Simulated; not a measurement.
# SiSnTe3: one candidate of a structure search, part 2 of 3

Where does this trial cell of SiSnTe3 go when cell and atoms are let free?

DFT PBE, scalar-relativistic, plane waves, PAW.

## Step 3: A loose first relaxation

File input.yaml:

```yaml
crystal:
  lattice:
    - [3.36546947, -3.7283548, 0.0]
    - [3.36546947, 3.7283548, 0.0]
    - [0.0, 0.0, 4.74092243]
  atoms:
    - { symbol: Si, position: [0.5, 0.5, 0.5] }
    - { symbol: Sn, position: [0.0, 0.0, 0.0] }
    - { symbol: Te, position: [0.0, 0.0, 0.5] }
    - { symbol: Te, position: [0.0, 0.5, 0.0] }
    - { symbol: Te, position: [0.5, 0.0, 0.0] }
basis:
  ecutwfc: 420
kpoints:
  mp_grid: { grid: [4, 4, 4] }
hamiltonian:
  xc: pbe
scf:
  occupations: { method: gaussian, width: 0.1 }
  lower_state_search: "off"
output:
  forces: true
  stress: true
  eigenvalues: true
relax:
  adjacent_minimum: "off"
  f_tol: 0.04
  max_steps: 70
  cell: { stress_tol: 0.4 }
```

Command:

```console
$ dft run input.yaml --threads 1 --pin off --max-ram 2560MiB --backend cpu --events-out ev --progress --plain --runs-dir out
```

Standard output:

```text
Warning: RAYON_NUM_THREADS=1 ignored (pool sized by the plan → 1); use --threads N
Engine: dft, x86_64-unknown-linux-gnu
Pseudopotentials: kind: paw
Pseudopotential: Si, paw, valence charge 4, recommended cutoff 420 eV (normal), Si.paw
Pseudopotential: Sn, paw, valence charge 14, recommended cutoff 420 eV (normal), Sn.paw
Pseudopotential: Te, paw, valence charge 16, recommended cutoff 420 eV (normal), Te.paw
Functional definition: PBE
  parameter kappa = 0.804
  parameter beta = 0.06672455060314922
  exchange = pbe_x(kappa = kappa, mu = beta*pi^2/3)
  correlation = pbe_c(beta = beta)
Crystal: 5 atoms, lattice volume = 118.975 Å³
Basis set: ecut = 420 eV, 2341 PW (Γ), exchange–correlation on 72×72×64 points (8 copies of the dense FFT grid, shifted against one another)
Bands: 40, of which v1, the nominal top of the filled ones, is band 33 counted from 1 (32 counted from 0)
Symmetry: 8 space group operations
Space group: Cmmm (ITA 65), of the structure as read, at distance tolerance 4.9e-5 Å
k-points: 21 of 64
Non-local potential: Si, projectors of the file, l = 0: 2, l = 1: 2, l = 2: 2
Non-local potential: Sn, projectors of the file, l = 0: 2, l = 1: 2, l = 2: 2, l = 3: 2
Non-local potential: Te, projectors of the file, l = 0: 2, l = 1: 2, l = 2: 2, l = 3: 2
PAW form: soft (Blöchl's): semilocal exchange-correlation on the pseudo side does not see the compensation charge
PAW one-centre angular grid: Si, 110 points (default); XC on 64 Gauss nodes
PAW one-centre angular grid: Sn, 590 points (default); XC on 64 Gauss nodes
PAW one-centre angular grid: Te, 590 points (default); XC on 64 Gauss nodes
Initial density: superposition of atomic densities (neutral atoms: chi_scale 0, normalization atom), corrected by the library's trained network
Initial wavefunctions: pseudopotential atomic-orbital guess
Functional: x = pbe(κ = 0.804, μ = 0.2195149727645171), c = pbe(β = 0.06672455060314922)
SCF iter   1: F=—  HF=-27590.310192 eV  |F-HF|=—  |Δ(HF+E_count)|=         —  Δρ=3.60e-3  dr2=4.63e-2  ethr=1.77e-3  ⟨swp⟩=9.3  Hψ=4009  notcnv=0  defer=1
preconditioner: auto → Kerker (q_TF=auto, 2.473 Å⁻¹)  [metal: Δε(μ)=0.026 eV  Ē_g=8.975 eV  σ=0.100 eV  W_gap=0.14  n_scr=26 (ndim 8)  ℏωp=17.4 eV  f_vac=0.000  D(μ)=3.31/eV (n_scr^D=22)]
SCF iter   2: F=—  HF=-27590.304638 eV  |F-HF|=—  |Δ(HF+E_count)|=   5.55e-3  Δρ=1.95e-3  dr2=1.40e-2  ethr=7.02e-5  ⟨swp⟩=1.7  Hψ=1089  notcnv=0  defer=2
SCF iter   3: F=—  HF=-27590.302123 eV  |F-HF|=—  |Δ(HF+E_count)|=   2.52e-3  Δρ=3.73e-4  dr2=2.70e-4  ethr=2.12e-5  ⟨swp⟩=2.0  Hψ=977  notcnv=0  defer=2
SCF iter   4: F=—  HF=-27590.302121 eV  |F-HF|=—  |Δ(HF+E_count)|=   1.82e-6  Δρ=1.44e-4  dr2=4.54e-5  ethr=4.09e-7  ⟨swp⟩=2.0  Hψ=1109  notcnv=0  defer=2
SCF iter   5: F=—  HF=-27590.302102 eV  |F-HF|=—  |Δ(HF+E_count)|=   1.93e-5  Δρ=4.80e-5  dr2=7.33e-6  ethr=6.88e-8  ⟨swp⟩=2.4  Hψ=1298  notcnv=0  defer=2
SCF iter   6: F=—  HF=-27590.302101 eV  |F-HF|=—  |Δ(HF+E_count)|=   4.67e-7  Δρ=1.60e-5  dr2=5.11e-7  ethr=1.11e-8  ⟨swp⟩=2.0  Hψ=1025  notcnv=0  defer=2
SCF iter   7: F=-27590.302102 eV  HF=-27590.302102 eV  |F-HF|=1.40e-9  |Δ(HF+E_count)|=   1.25e-7  Δρ=5.32e-6  dr2=5.13e-8  ethr=1.52e-10  ⟨swp⟩=11.7  Hψ=3943  notcnv=0
SCF 1 converged in 7 iterations: F = -27590.302102 eV  dr2 = 5.13e-8
relax step   1: F+E_penalty+E_count = -27590.30210153 eV  Δ(F+E_penalty+E_count) = +0.000e0 eV  max|allowed force component| = 5.049e-30 eV/Å  Δτ_max = 0.0000 Å  P = +38.838 GPa  Ω = 118.975 Å³  (7 SCF iters, dr2 threshold 1.00e-7 eV, accepted)
Crystal: 5 atoms, lattice volume = 133.056 Å³
Basis set: ecut = 420 eV, 2587 PW (Γ), exchange–correlation on 72×72×64 points (8 copies of the dense FFT grid, shifted against one another)
Initial density: handed on by an earlier stage of this run
Initial wavefunctions: those handed on with the density
iter 1 solved again at ethr=3.69e-5 eV; its pass at ethr=3.10e-3 eV (dr2=2.43e-2 eV) is discarded
SCF iter   1: F=—  HF=-27593.037595 eV  |F-HF|=—  |Δ(HF+E_count)|=         —  Δρ=3.85e-3  dr2=2.52e-2  ethr=3.69e-5  ⟨swp⟩=1.2  Hψ=5005  notcnv=0
preconditioner: auto → Kerker (q_TF=auto, 2.427 Å⁻¹)  [metal: Δε(μ)=0.072 eV  Ē_g=8.421 eV  σ=0.100 eV  W_gap=0.39  n_scr=26 (ndim 8)  ℏωp=16.4 eV  f_vac=0.000  D(μ)=3.48/eV (n_scr^D=22)]
SCF iter   2: F=—  HF=-27593.035846 eV  |F-HF|=—  |Δ(HF+E_count)|=   1.75e-3  Δρ=2.37e-3  dr2=8.74e-3  ethr=3.69e-5  ⟨swp⟩=1.0  Hψ=840  notcnv=0
SCF iter   3: F=—  HF=-27593.035220 eV  |F-HF|=—  |Δ(HF+E_count)|=   6.26e-4  Δρ=3.45e-4  dr2=1.83e-4  ethr=1.32e-5  ⟨swp⟩=2.0  Hψ=1019  notcnv=0
SCF iter   4: F=—  HF=-27593.035250 eV  |F-HF|=—  |Δ(HF+E_count)|=   3.04e-5  Δρ=1.08e-4  dr2=2.35e-5  ethr=2.77e-7  ⟨swp⟩=2.0  Hψ=1203  notcnv=0
SCF iter   5: F=—  HF=-27593.035259 eV  |F-HF|=—  |Δ(HF+E_count)|=   9.06e-6  Δρ=4.18e-5  dr2=3.66e-6  ethr=3.56e-8  ⟨swp⟩=2.0  Hψ=1486  notcnv=0
SCF iter   6: F=-27593.035261 eV  HF=-27593.035261 eV  |F-HF|=9.19e-8  |Δ(HF+E_count)|=   1.20e-6  Δρ=1.24e-5  dr2=4.05e-7  ethr=7.58e-10  ⟨swp⟩=5.4  Hψ=4041  notcnv=0
SCF 2 converged in 6 iterations: F = -27593.035261 eV  dr2 = 4.05e-7
relax step   2: F+E_penalty+E_count = -27593.03526061 eV  Δ(F+E_penalty+E_count) = -2.733e0 eV  max|allowed force component| = 7.108e-29 eV/Å  Δτ_max = 0.0000 Å  P = +22.330 GPa  Ω = 133.056 Å³  energy of the carried Pulay correction = -6.171e-3 eV  (6 SCF iters, dr2 threshold 5.00e-7 eV, accepted)
Crystal: 5 atoms, lattice volume = 148.490 Å³
Basis set: ecut = 420 eV, 2875 PW (Γ), exchange–correlation on 72×72×64 points (8 copies of the dense FFT grid, shifted against one another)
iter 1 solved again at ethr=4.30e-5 eV; its pass at ethr=3.10e-3 eV (dr2=2.84e-2 eV) is discarded
SCF iter   1: F=—  HF=-27594.685221 eV  |F-HF|=—  |Δ(HF+E_count)|=         —  Δρ=3.47e-3  dr2=2.90e-2  ethr=4.30e-5  ⟨swp⟩=1.1  Hψ=4972  notcnv=0
preconditioner: auto → Resta (q_TF=auto, 2.383 Å⁻¹)  ε∞=4.8  [insulator: Δε(μ)=0.115 eV  Ē_g=7.935 eV  σ=0.100 eV  W_gap=0.57  n_scr=30 (ndim 8)  ℏωp=15.5 eV  f_vac=0.002  D(μ)=2.60/eV (n_scr^D=18)  ε∞_Penn≈4.8]
SCF iter   2: F=—  HF=-27594.682177 eV  |F-HF|=—  |Δ(HF+E_count)|=   3.04e-3  Δρ=1.95e-3  dr2=8.75e-3  ethr=4.30e-5  ⟨swp⟩=1.0  Hψ=841  notcnv=0
SCF iter   3: F=—  HF=-27594.681053 eV  |F-HF|=—  |Δ(HF+E_count)|=   1.12e-3  Δρ=2.03e-4  dr2=6.89e-5  ethr=1.33e-5  ⟨swp⟩=2.0  Hψ=1017  notcnv=0
SCF iter   4: F=—  HF=-27594.681020 eV  |F-HF|=—  |Δ(HF+E_count)|=   3.29e-5  Δρ=6.84e-5  dr2=7.37e-6  ethr=1.04e-7  ⟨swp⟩=2.0  Hψ=1219  notcnv=0
SCF iter   5: F=—  HF=-27594.681024 eV  |F-HF|=—  |Δ(HF+E_count)|=   3.82e-6  Δρ=1.50e-5  dr2=6.09e-7  ethr=1.12e-8  ⟨swp⟩=2.0  Hψ=1219  notcnv=0
SCF iter   6: F=-27594.681024 eV  HF=-27594.681024 eV  |F-HF|=3.38e-8  |Δ(HF+E_count)|=   2.84e-7  Δρ=4.11e-6  dr2=3.88e-8  ethr=7.58e-10  ⟨swp⟩=7.0  Hψ=3478  notcnv=0
SCF 3 converged in 6 iterations: F = -27594.681024 eV  dr2 = 3.88e-8
relax step   3: F+E_penalty+E_count = -27594.68102405 eV  Δ(F+E_penalty+E_count) = -1.646e0 eV  max|allowed force component| = 2.919e-30 eV/Å  Δτ_max = 0.0000 Å  P = +11.161 GPa  Ω = 148.490 Å³  energy of the carried Pulay correction = -1.221e-2 eV  (6 SCF iters, dr2 threshold 5.00e-7 eV, accepted)
[... from here on, the SCF cycles and remarks between the steps are left out ...]
relax step   4: F+E_penalty+E_count = -27595.49654617 eV  Δ(F+E_penalty+E_count) = -8.155e-1 eV  max|allowed force component| = 5.206e-30 eV/Å  Δτ_max = 0.0000 Å  P = +3.865 GPa  Ω = 164.890 Å³  energy of the carried Pulay correction = -1.795e-2 eV  (6 SCF iters, dr2 threshold 5.00e-7 eV, accepted)
relax step   5: F+E_penalty+E_count = -27595.73294505 eV  Δ(F+E_penalty+E_count) = -2.364e-1 eV  max|allowed force component| = 2.019e-29 eV/Å  Δτ_max = 0.0000 Å  P = +0.356 GPa  Ω = 175.186 Å³  energy of the carried Pulay correction = -2.130e-2 eV  (6 SCF iters, dr2 threshold 5.00e-7 eV, accepted)
relax step   6: F+E_penalty+E_count = -27595.80949372 eV  Δ(F+E_penalty+E_count) = -7.655e-2 eV  max|allowed force component| = 4.658e-29 eV/Å  Δτ_max = 0.0000 Å  P = -1.082 GPa  Ω = 178.308 Å³  energy of the carried Pulay correction = -2.235e-2 eV  (6 SCF iters, dr2 threshold 5.00e-7 eV, accepted)
relax step   7: F+E_penalty+E_count = -27595.94099681 eV  Δ(F+E_penalty+E_count) = -1.315e-1 eV  max|allowed force component| = 2.896e-28 eV/Å  Δτ_max = 0.0000 Å  P = -1.302 GPa  Ω = 176.274 Å³  energy of the carried Pulay correction = -2.186e-2 eV  (7 SCF iters, dr2 threshold 5.00e-7 eV, accepted)
relax step   8: F+E_penalty+E_count = -27596.10822670 eV  Δ(F+E_penalty+E_count) = -1.672e-1 eV  max|allowed force component| = 5.561e-29 eV/Å  Δτ_max = 0.0000 Å  P = -1.453 GPa  Ω = 172.861 Å³  energy of the carried Pulay correction = -2.093e-2 eV  (5 SCF iters, dr2 threshold 5.00e-7 eV, accepted)
relax step   9: F+E_penalty+E_count = -27596.09436219 eV  Δ(F+E_penalty+E_count) = +1.386e-2 eV  max|allowed force component| = 3.787e-30 eV/Å  Δτ_max = 0.0000 Å  P = +0.591 GPa  Ω = 165.572 Å³  energy of the carried Pulay correction = -1.871e-2 eV  (6 SCF iters, dr2 threshold 5.00e-7 eV, rejected (line search))
relax step  10: F+E_penalty+E_count = -27596.13898820 eV  Δ(F+E_penalty+E_count) = -3.076e-2 eV  max|allowed force component| = 3.194e-28 eV/Å  Δτ_max = 0.0000 Å  P = +0.161 GPa  Ω = 168.157 Å³  energy of the carried Pulay correction = -1.948e-2 eV  (7 SCF iters, accepted)
relax step  11: F+E_penalty+E_count = -27596.14104293 eV  Δ(F+E_penalty+E_count) = -2.055e-3 eV  max|allowed force component| = 4.516e-29 eV/Å  Δτ_max = 0.0000 Å  P = -0.029 GPa  Ω = 168.266 Å³  energy of the carried Pulay correction = -1.952e-2 eV  (4 SCF iters, dr2 threshold 5.00e-7 eV, accepted)
relax step  12: F+E_penalty+E_count = -27596.54513727 eV  Δ(F+E_penalty+E_count) = -4.041e-1 eV  max|allowed force component| = 3.187e-29 eV/Å  Δτ_max = 0.0000 Å  P = +3.340 GPa  Ω = 168.266 Å³  stress off target by 6.51e0 GPa  SCF on the basis re-selected at this cell (its energy is not comparable with the rows above)  (7 SCF iters)
relax step  13: F+E_penalty+E_count = -27596.74046904 eV  Δ(F+E_penalty+E_count) = -1.953e-1 eV  max|allowed force component| = 3.787e-30 eV/Å  Δτ_max = 0.0000 Å  P = +2.020 GPa  Ω = 174.166 Å³  energy of the carried Pulay correction = -1.065e-3 eV  (5 SCF iters, dr2 threshold 5.00e-7 eV, accepted)
relax step  14: F+E_penalty+E_count = -27596.89095219 eV  Δ(F+E_penalty+E_count) = -1.505e-1 eV  max|allowed force component| = 8.283e-30 eV/Å  Δτ_max = 0.0000 Å  P = +1.088 GPa  Ω = 180.772 Å³  energy of the carried Pulay correction = -2.333e-3 eV  (5 SCF iters, dr2 threshold 5.00e-7 eV, accepted)
relax step  15: F+E_penalty+E_count = -27596.97114476 eV  Δ(F+E_penalty+E_count) = -8.019e-2 eV  max|allowed force component| = 1.302e-29 eV/Å  Δτ_max = 0.0000 Å  P = +0.238 GPa  Ω = 187.459 Å³  energy of the carried Pulay correction = -3.681e-3 eV  (6 SCF iters, dr2 threshold 5.00e-7 eV, accepted)
relax step  16: F+E_penalty+E_count = -27597.00067505 eV  Δ(F+E_penalty+E_count) = -2.953e-2 eV  max|allowed force component| = 2.256e-29 eV/Å  Δτ_max = 0.0000 Å  P = -0.045 GPa  Ω = 193.336 Å³  energy of the carried Pulay correction = -4.933e-3 eV  (6 SCF iters, dr2 threshold 5.00e-7 eV, accepted)
relax step  17: F+E_penalty+E_count = -27597.00523408 eV  Δ(F+E_penalty+E_count) = -4.559e-3 eV  max|allowed force component| = 5.049e-30 eV/Å  Δτ_max = 0.0000 Å  P = +0.097 GPa  Ω = 193.117 Å³  energy of the carried Pulay correction = -4.880e-3 eV  (5 SCF iters, dr2 threshold 4.91e-7 eV, accepted)
Basis set: ecut = 420 eV, 3755 PW (Γ), exchange–correlation on 90×90×90 points (8 copies of the dense FFT grid, shifted against one another)
iter 1 solved again at ethr=3.87e-7 eV; its pass at ethr=3.10e-3 eV (dr2=2.55e-4 eV) is discarded
SCF iter   1: F=—  HF=-27597.005995 eV  |F-HF|=—  |Δ(HF+E_count)|=         —  Δρ=3.49e-4  dr2=1.12e-5  ethr=3.87e-7  ⟨swp⟩=3.3  Hψ=5702  notcnv=0
preconditioner: auto → LDOS  [metal: Δε(μ)=0.059 eV  Ē_g=7.216 eV  σ=0.100 eV  W_gap=0.32  n_scr=28 (ndim 8)  ℏωp=13.6 eV  f_vac=0.094  D(μ)=2.88/eV (n_scr^D=20)  β→1.0]
SCF iter   2: F=—  HF=-27597.012984 eV  |F-HF|=—  |Δ(HF+E_count)|=   6.99e-3  Δρ=1.77e-5  dr2=1.59e-6  ethr=1.70e-8  ⟨swp⟩=3.0  Hψ=1461  notcnv=0
SCF iter   3: F=—  HF=-27597.012980 eV  |F-HF|=—  |Δ(HF+E_count)|=   3.07e-6  Δρ=8.00e-6  dr2=3.31e-7  ethr=2.42e-9  ⟨swp⟩=2.4  Hψ=1430  notcnv=0
SCF iter   4: F=—  HF=-27597.012981 eV  |F-HF|=—  |Δ(HF+E_count)|=   9.51e-8  Δρ=2.80e-6  dr2=5.74e-8  ethr=5.02e-10  ⟨swp⟩=2.7  Hψ=1461  notcnv=0
SCF iter   5: F=—  HF=-27597.012981 eV  |F-HF|=—  |Δ(HF+E_count)|=   4.48e-9  Δρ=1.14e-6  dr2=6.01e-9  ethr=8.69e-11  ⟨swp⟩=2.0  Hψ=982  notcnv=0
SCF iter   6: F=-27597.012981 eV  HF=-27597.012981 eV  |F-HF|=1.16e-10  |Δ(HF+E_count)|=   2.48e-9  Δρ=3.01e-7  dr2=5.13e-10  ethr=4.85e-12  ⟨swp⟩=7.1  Hψ=3424  notcnv=0
SCF 18 converged in 6 iterations: F = -27597.012981 eV  dr2 = 5.13e-10
relax step  18: F+E_penalty+E_count = -27597.01298057 eV  Δ(F+E_penalty+E_count) = -7.746e-3 eV  max|allowed force component| = 6.311e-30 eV/Å  Δτ_max = 0.0000 Å  P = +0.146 GPa  Ω = 193.117 Å³  stress off target by 2.41e-1 GPa  SCF on the basis re-selected at this cell (its energy is not comparable with the rows above)  (6 SCF iters)
basis re-selected at this cell: Δ(F+E_penalty+E_count) = -7.746e-3 eV, ΔP = +0.050 GPa vs the last step (what re-selecting the basis moved, of the pressure what is left beyond the Pulay correction that the steps carried, after the strain that the cell walked since its last selection, with what the two solves' SCF thresholds leave and, on support functions, any second-order correction that the steps lacked; it is no measure of the basis error at this ecutwfc). The dense FFT grid was sized anew with the basis: this SCF ran on 45×45×45 points, the steps before it on 40×40×40, so part of this shift can come from that change (see relax.cell in the input reference). This SCF's stress stands 2.41e-1 GPa from its target on what of the cell is left free (relax.cell.stress_tol is 4.00e-1 GPa) and its largest allowed force component is 6.31e-30 eV/Å (relax.f_tol is 4.00e-2 eV/Å): within both
SCF converged after 6 iterations
Free energy (F): -27597.012981 eV
Harris-Foulkes:  -27597.012981 eV  (|F-HF|=1.16e-10)
Internal energy: -27596.998539 eV  (E = F + TS)
E sigma→0 (E₀):  -27597.005760 eV
Entropy (-TS):   -0.014442 eV (-2.888 meV/atom)
Fermi energy:    5.576155 eV
--- Per-component energies (eV) ---
  E_band       = -1069.295306
  E_kinetic    = 758.922948
  E_local      = -6679.077179  (includes V_loc(G=0)·N_el)
  E_nonlocal   = -937.411966
  E_hartree    = 3864.616265
  E_xc         = -806.527446
  E_vxc        = -449.011367  (∫ρ·V_xc dr)
  E_paw        = -18632.008203  (= ΣΔE_a)
  E_vpaw       = -1491.951283  (= ΣTr[D̂ρ^β])
  E_aug_tail   = -0.000566  (compensation charges beyond the density's cutoff)
  E_ewald      = -5165.512392
  E_smearing   = -0.014442  (= −TS)
  E_closure    = -0.000000  (closes the sum)
  Σ components = -27597.012981   (vs F -27597.012981, Δ=0.00e0)
--- Forces (eV/Å), atoms counted from 1 ---
  atom   1  Si     0.00000000     0.00000000     0.00000000
  atom   2  Sn     0.00000000     0.00000000     0.00000000
  atom   3  Te    -0.00000000     0.00000000     0.00000000
  atom   4  Te     0.00000000    -0.00000000     0.00000000
  atom   5  Te     0.00000000     0.00000000     0.00000000
  max |Σ_I F_I| component: 3.94e-31 eV/Å
--- Stress (GPa, compression-positive) ---
        0.160187       0.000000       0.000000
        0.000000       0.038263       0.000000
        0.000000       0.000000       0.240875
  P = ⅓ Tr σ = 0.1464 GPa (1.464 kbar)
--- Band table (eV; the first three rows and the last of 21) ---
  k-point 0: bands = ["-31.0914", "-31.0620", "-31.0484", "-31.0204", "-30.9845", "-30.9751", "-30.9742", "-30.9403", "-30.9399", "-30.9363", "-30.9286", "-30.8995", "-30.8987", "-30.8930", "-30.8886", "-16.0031", "-15.9782", "-15.9769", "-15.9704", "-15.9669", "-6.7530", "-5.3267", "-3.3054", "-0.8319", "0.0978", "0.1539", "1.2290", "1.4850", "1.9187", "3.8457", "3.9624", "4.3797", "5.7482", "6.1598", "6.4639", "9.0735", "9.3292", "9.8086", "9.8829", "9.8946"]
  k-point 1: bands = ["-31.0914", "-31.0618", "-31.0484", "-31.0204", "-30.9844", "-30.9751", "-30.9742", "-30.9403", "-30.9399", "-30.9364", "-30.9286", "-30.8996", "-30.8987", "-30.8930", "-30.8886", "-16.0029", "-15.9782", "-15.9769", "-15.9706", "-15.9671", "-6.6805", "-5.4134", "-3.3018", "-0.9390", "-0.5013", "0.1251", "1.6056", "1.9964", "2.3950", "3.5747", "4.0972", "4.1947", "5.6250", "5.8414", "6.3378", "9.6001", "9.6121", "9.7007", "10.1432", "10.4881"]
  k-point 2: bands = ["-31.0914", "-31.0617", "-31.0484", "-31.0204", "-30.9844", "-30.9751", "-30.9742", "-30.9403", "-30.9399", "-30.9364", "-30.9286", "-30.8996", "-30.8987", "-30.8930", "-30.8886", "-16.0028", "-15.9782", "-15.9769", "-15.9708", "-15.9673", "-6.5948", "-5.5154", "-3.2983", "-1.1419", "-0.6935", "0.1529", "1.7579", "2.0911", "3.0504", "3.2858", "3.8213", "4.7915", "5.5127", "6.1587", "6.2208", "7.2620", "9.5826", "10.6181", "10.6266", "11.1805"]
  k-point 20: bands = ["-31.0914", "-31.0617", "-31.0484", "-31.0202", "-30.9844", "-30.9750", "-30.9742", "-30.9404", "-30.9397", "-30.9363", "-30.9286", "-30.8995", "-30.8987", "-30.8930", "-30.8885", "-16.0024", "-15.9782", "-15.9771", "-15.9709", "-15.9677", "-6.4109", "-5.4891", "-3.4218", "-2.6497", "-0.6970", "0.9401", "1.6753", "2.1821", "4.1251", "5.0182", "5.1135", "5.3375", "5.7984", "6.3094", "6.4597", "6.5794", "6.6706", "7.2789", "10.6680", "10.6950"]
--- Relaxed structure (16 steps of the walk, 15 accepted, 2 SCFs on fresh bases) ---
  F+E_penalty+E_count = -27597.01298057 eV   max|allowed force component| = 6.311e-30 eV/Å   (the final SCF, on the basis selected at the relaxed cell)
  cell:  # Å, volume = 193.1168 Å³
    - [2.9239548831447215, -5.464510914092458, 0.0]
    - [2.9239548831447215, 5.464510914092458, 0.0]
    - [0.0, 0.0, 6.0432155314494365]
  atoms:
    - { symbol: Si, position: [0.5, 0.5, 0.5] }
    - { symbol: Sn, position: [-2.8598485453797205e-34, -6.585155238595689e-34, 0.0] }
    - { symbol: Te, position: [2.265919152399228e-34, -1.4593875408167408e-34, 0.5] }
    - { symbol: Te, position: [0.0, 0.5, 0.0] }
    - { symbol: Te, position: [0.5, 0.0, 0.0] }
```

It took 4.5 min on 1 thread of Intel Xeon at 2.50GHz (Skylake/Cascade Lake), shared host; peak memory 0.55 GiB.

The steps of the relaxation:

| step | E - E(step 1) (eV/cell) | largest force component (eV/Å) | pressure (GPa) | volume (Å³) |
| --- | --- | --- | --- | --- |
| 1 | 0.0000 | 0.0000 | 38.84 | 118.97 |
| 2 | -2.7332 | 0.0000 | 22.33 | 133.06 |
| 3 | -4.3789 | 0.0000 | 11.16 | 148.49 |
| 4 | -5.1944 | 0.0000 | 3.86 | 164.89 |
| 5 | -5.4308 | 0.0000 | 0.36 | 175.19 |
| 6 | -5.5074 | 0.0000 | -1.08 | 178.31 |
| 7 | -5.6389 | 0.0000 | -1.30 | 176.27 |
| 8 | -5.8061 | 0.0000 | -1.45 | 172.86 |
| 9 | -5.7923 | 0.0000 | 0.59 | 165.57 |
| 10 | -5.8369 | 0.0000 | 0.16 | 168.16 |
| 11 | -5.8389 | 0.0000 | -0.03 | 168.27 |
| 12 | -6.2430 | 0.0000 | 3.34 | 168.27 |
| 13 | -6.4384 | 0.0000 | 2.02 | 174.17 |
| 14 | -6.5889 | 0.0000 | 1.09 | 180.77 |
| 15 | -6.6690 | 0.0000 | 0.24 | 187.46 |
| 16 | -6.6986 | 0.0000 | -0.04 | 193.34 |
| 17 | -6.7031 | 0.0000 | 0.10 | 193.12 |
| 18 | -6.7109 | 0.0000 | 0.15 | 193.12 |

Step 1 is the start. Steps 12, 18 each repeat the geometry before them on a plane-wave basis chosen anew, so the energy can jump there without any move. Step 9 was tried and not accepted.

Lengths and angles in the start's conventional setting:

|  | before | after | change |
| --- | --- | --- | --- |
| a (Å) | 6.731 | 5.848 | -13.1 % |
| b (Å) | 7.457 | 10.929 | +46.6 % |
| c (Å) | 4.741 | 6.043 | +27.5 % |
| volume (Å³/atom) | 23.80 | 38.62 | +62.3 % |
| shortest distance (Å) | 2.370 | 2.924 | +23.3 % |
| space group (0.01 Å) | Cmmm | Cmmm | same |

The run keeps the 8 symmetry operations of the start, so it could not have lowered the symmetry.

(Continued in part 3 of 3.)
